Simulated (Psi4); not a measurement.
**SiH2Br− (SMILES [SiH2-]Br) at PBE0/heavy-aug-cc-pVDZ (sweep point 3)**

Aim: the vertical electron affinity of SiH2Br− at PBE0/heavy-aug-cc-pVDZ (sweep point 3), from 2 runs. 

Program for the calculation: Psi4 1.11.

### 1 Starting point

SiH2Br−: 4 atoms, total charge -1, spin state singlet. SMILES: `[SiH2-]Br`. The coordinates come from a GFN2-xTB relaxation.

Bond lengths: Si1–Br2 2.425 Å, Si1–H3 1.496 Å, Si1–H4 1.496 Å. Angles: Br2–Si1–H3 94.3°, Br2–Si1–H4 94.3°, H3–Si1–H4 98.4°.

### 2 The energy at PBE0/heavy-aug-cc-pVDZ (sweep point 3)

Input file job.inp:

```
memory 1600 mb

molecule {
  -1 1
  Si    -0.191960    -0.343010    -0.619410
  Br     1.687710    -0.271360     0.911070
  H     -1.209900    -0.529990     0.461390
  H     -0.285850     1.144360    -0.753060
  symmetry c1
}

set {
  puream true
  scf_type pk
  dft_radial_points 99
  dft_spherical_points 590
}

E = energy("pbe0/heavy-aug-cc-pVDZ")
print_variables()
```

Run with:

```
$ psi4 -i job.inp -o job.out -n 1
```

job.out:

```text
Psi4 1.11 release

   => Loading Basis Set <=

    Name: HEAVY-AUG-CC-PVDZ
    Role: ORBITAL
    Keyword: BASIS

         ---------------------------------------------------------
                                   SCF
                              RKS Reference
                        1 Threads,   1525 MiB Core
         ---------------------------------------------------------

  ==> Geometry <==

    Molecular point group: c1
    Full point group: C1

    Geometry (in Angstrom), charge = -1, multiplicity = 1:

       Center              X                  Y                   Z               Mass
    ------------   -----------------  -----------------  -----------------  -----------------
         SI          -1.351746081773    -0.063951942135    -1.117771342795    27.976926534650
         BR           0.527923918227     0.007698057865     0.412708657205    78.918337600000
         H           -2.369686081773    -0.250931942135    -0.036971342795     1.007825032230
         H           -1.445636081773     1.423418057865    -1.251421342795     1.007825032230

  Running in c1 symmetry.

  Rotational constants: A =      3.87796  B =      0.12918  C =      0.12837 [cm^-1]
  Rotational constants: A = 116258.28247  B =   3872.78057  C =   3848.44077 [MHz]
  Nuclear repulsion =  129.644243422419237

  Charge       = -1
  Multiplicity = 1
  Electrons    = 52
  Nalpha       = 26
  Nbeta        = 26

  ==> Algorithm <==

  SCF Algorithm Type is PK.
  DIIS enabled.
  MOM disabled.
  Fractional occupation disabled.
  Guess Type is SAD.
  Energy threshold   = 1.00e-06
  Density threshold  = 1.00e-06
  Integral threshold = 1.00e-12

  ==> Primary Basis <==

  Basis Set: HEAVY-AUG-CC-PVDZ
    Blend: HEAVY-AUG-CC-PVDZ
    Number of shells: 31
    Number of basis functions: 73
    Number of Cartesian functions: 78
    Spherical Harmonics?: true
    Max angular momentum: 2

  ==> DFT Potential <==

   => LibXC <=

    Version 7.1.2

   => Composite Functional: PBE0 <=

    PBE0 Hyb-GGA Exchange-Correlation Functional

    Deriv               =              1
    GGA                 =           TRUE
    Meta                =          FALSE

    Exchange Hybrid     =           TRUE
    MP2 Hybrid          =          FALSE

   => Exchange Functionals <=

    0.7500   Perdew, Burke & Ernzerhof

   => Exact (HF) Exchange <=

    0.2500               HF

   => Correlation Functionals <=

    1.0000   Perdew, Burke & Ernzerhof

   => LibXC Density Thresholds  <==

    XC_HYB_GGA_XC_PBEH:  1.00E-15

   => Molecular Quadrature <=

    Radial Scheme          =       TREUTLER
    Pruning Scheme         =           NONE
    Nuclear Scheme         =       TREUTLER

    Blocking Scheme        =         OCTREE
    BS radius alpha        =              1
    Pruning alpha          =              1
    Radial Points          =             99
    Spherical Points       =            590
    Total Points           =         226814
    Total Blocks           =           1735
    Max Points             =            256
    Max Functions          =             73
    Weights Tolerance      =       1.00E-15

  ==> Integral Setup <==

  Using in-core PK algorithm.
   Calculation information:
      Number of atoms:                   4
      Number of AO shells:              31
      Number of primitives:            156
      Number of atomic orbitals:        78
      Number of basis functions:        73

      Integral cutoff                 1.00e-12
      Number of threads:                 1

  Performing in-core PK
  Using 7298102 doubles for integral storage.
  We computed 123129 shell quartets total.
  Whereas there are 123256 unique shell quartets.

  ==> DiskJK: Disk-Based J/K Matrices <==

    J tasked:                  Yes
    K tasked:                  Yes
    wK tasked:                  No
    Memory [MiB]:              695
    Schwarz Cutoff:          1E-12

  Cached 100.0% of DFT collocation blocks in 0.439 [GiB].

  Minimum eigenvalue in the overlap matrix is 4.5033418789E-03.
  Reciprocal condition number of the overlap matrix is 9.0922528113E-04.
    Using symmetric orthogonalization.

  ==> Pre-Iterations <==

  SCF Guess: Superposition of Atomic Densities via on-the-fly atomic UHF (no occupation information).

   -------------------------
    Irrep   Nso     Nmo
   -------------------------
     A         73      73
   -------------------------
    Total      73      73
   -------------------------

  ==> Iterations <==

                        Total Energy        Delta E     RMS |[F,P]|

   @RKS iter SAD: -2862.60420665364472   -2.86260e+03   0.00000e+00
   @RKS iter   1: -2864.23727318347665   -1.63307e+00   9.64948e-03 ADIIS/DIIS
   @RKS iter   2: -2864.27625273646254   -3.89796e-02   8.04030e-03 ADIIS/DIIS
   @RKS iter   3: -2864.45369995237706   -1.77447e-01   1.10095e-03 ADIIS/DIIS
   @RKS iter   4: -2864.45905646147730   -5.35651e-03   1.99204e-04 ADIIS/DIIS
   @RKS iter   5: -2864.45924431575941   -1.87854e-04   7.65282e-05 DIIS
   @RKS iter   6: -2864.45926877589682   -2.44601e-05   2.05659e-05 DIIS
   @RKS iter   7: -2864.45927042666699   -1.65077e-06   2.68510e-06 DIIS
   @RKS iter   8: -2864.45927045626877   -2.96018e-08   7.65623e-07 DIIS
  Energy and wave function converged.

  ==> Post-Iterations <==

   Electrons on quadrature grid:
      Ntotal   =   52.0000024379 ; deviation = 2.438e-06

    Orbital Energies [Eh]
    ---------------------

    Doubly Occupied:

       1A   -483.074354     2A    -66.062768     3A    -62.477291
       4A    -56.250591     5A    -56.249101     6A    -56.248984
       7A     -8.582317     8A     -6.389389     9A     -6.383548
      10A     -6.383111    11A     -5.129742    12A     -3.466327
      13A     -3.462231    14A     -3.459608    15A     -2.471535
      16A     -2.469943    17A     -2.469589    18A     -2.464859
      19A     -2.464852    20A     -0.577353    21A     -0.324280
      22A     -0.161548    23A     -0.154260    24A     -0.117852
      25A     -0.101206    26A     -0.017135

    Virtual:

      27A      0.126073    28A      0.152990    29A      0.155511
      30A      0.163028    31A      0.196180    32A      0.203264
      33A      0.223904    34A      0.227614    35A      0.236942
      36A      0.281915    37A      0.318216    38A      0.320406
      39A      0.323077    40A      0.354150    41A      0.418160
      42A      0.428482    43A      0.478739    44A      0.496980
      45A      0.508778    46A      0.526413    47A      0.547070
      48A      0.582443    49A      0.596264    50A      0.668510
      51A      0.686738    52A      0.708200    53A      0.745484
      54A      0.748652    55A      0.753711    56A      0.780900
      57A      0.911639    58A      0.919174    59A      1.007494
      60A      1.023011    61A      1.197472    62A      1.199109
      63A      1.212910    64A      1.255479    65A      1.273546
      66A      1.278225    67A      1.357094    68A      1.546768
      69A      1.650994    70A      1.827475    71A      1.846270
      72A      2.162906    73A      2.169252

    Final Occupation by Irrep:
              A
    DOCC [    26 ]
    NA   [    26 ]
    NB   [    26 ]

  @RKS Final Energy: -2864.45927045626877

   => Energetics <=

    Nuclear Repulsion Energy =            129.6442434224192368
    One-Electron Energy =               -4253.8630094587115309
    Two-Electron Energy =                1344.7789707898009510
    DFT Exchange-Correlation Energy =     -85.0194752097774966
    Empirical Dispersion Energy =           0.0000000000000000
    VV10 Nonlocal Energy =                  0.0000000000000000
    Total Energy =                      -2864.4592704562687686

Computation Completed

Properties will be evaluated at   0.000000,   0.000000,   0.000000 [a0]

Properties computed using the SCF density matrix

 Multipole Moments:

 ------------------------------------------------------------------------------------
     Multipole            Electronic (a.u.)      Nuclear  (a.u.)        Total (a.u.)
 ------------------------------------------------------------------------------------

 L = 1.  Multiply by 2.5417464519 to convert [e a0] to [Debye]
 Dipole X            :          9.1238129           -8.0548257            1.0689872
 Dipole Y            :         -0.8484137            1.0329072            0.1844935
 Dipole Z            :          5.7783384           -4.7099316            1.0684067
 Magnitude           :                                                    1.5225848

 ------------------------------------------------------------------------------------

	total time  =         42 seconds =       0.70 minutes

  Variable Map:
  ----------------------------------------------------------------------------
  "CURRENT ENERGY"              =>   -2864.459270456269
  "CURRENT REFERENCE ENERGY"    =>   -2864.459270456269
  "DD SOLVATION ENERGY"         =>       0.000000000000
  "DFT FUNCTIONAL TOTAL ENERGY" =>   -2864.459270456269
  "DFT TOTAL ENERGY"            =>   -2864.459270456269
  "DFT VV10 ENERGY"             =>       0.000000000000
  "DFT XC ENERGY"               =>     -85.019475209777
  "GRID ELECTRONS ALPHA"        =>      26.000001218972
  "GRID ELECTRONS BETA"         =>      26.000001218972
  "GRID ELECTRONS TOTAL"        =>      52.000002437944
  "NUCLEAR REPULSION ENERGY"    =>     129.644243422419
  "ONE-ELECTRON ENERGY"         =>   -4253.863009458712
  "PCM POLARIZATION ENERGY"     =>       0.000000000000
  "PE ENERGY"                   =>       0.000000000000
  "SCF ITERATION ENERGY"        =>   -2864.459270456269
  "SCF ITERATIONS"              =>       8.000000000000
  "SCF TOTAL ENERGY"            =>   -2864.459270456269
  "TWO-ELECTRON ENERGY"         =>    1344.778970789801
  "XC GRID RADIAL POINTS"       =>      99.000000000000
  "XC GRID SPHERICAL POINTS"    =>     590.000000000000
  "XC GRID TOTAL POINTS"        =>  226814.000000000000

  Array Variable Map:
  ----------------------------------------------------------------------------
  "CURRENT DIPOLE"              =>       1.068987223572 ... 1.068406722410 1 by 3
  "SCF DIPOLE"                  =>       1.068987223572 ... 1.068406722410 1 by 3
  "SCF TOTAL ENERGIES"          =>   -2862.604206653645 ... -2864.459270456269 1 by 9

    Psi4 run time: 0:00:41.81
```

Run time: 46 s. Hardware: 1 thread of AMD EPYC 7R43 (Zen 3), shared host; peak memory 0.93 GiB.

[end of part 1 of 2]
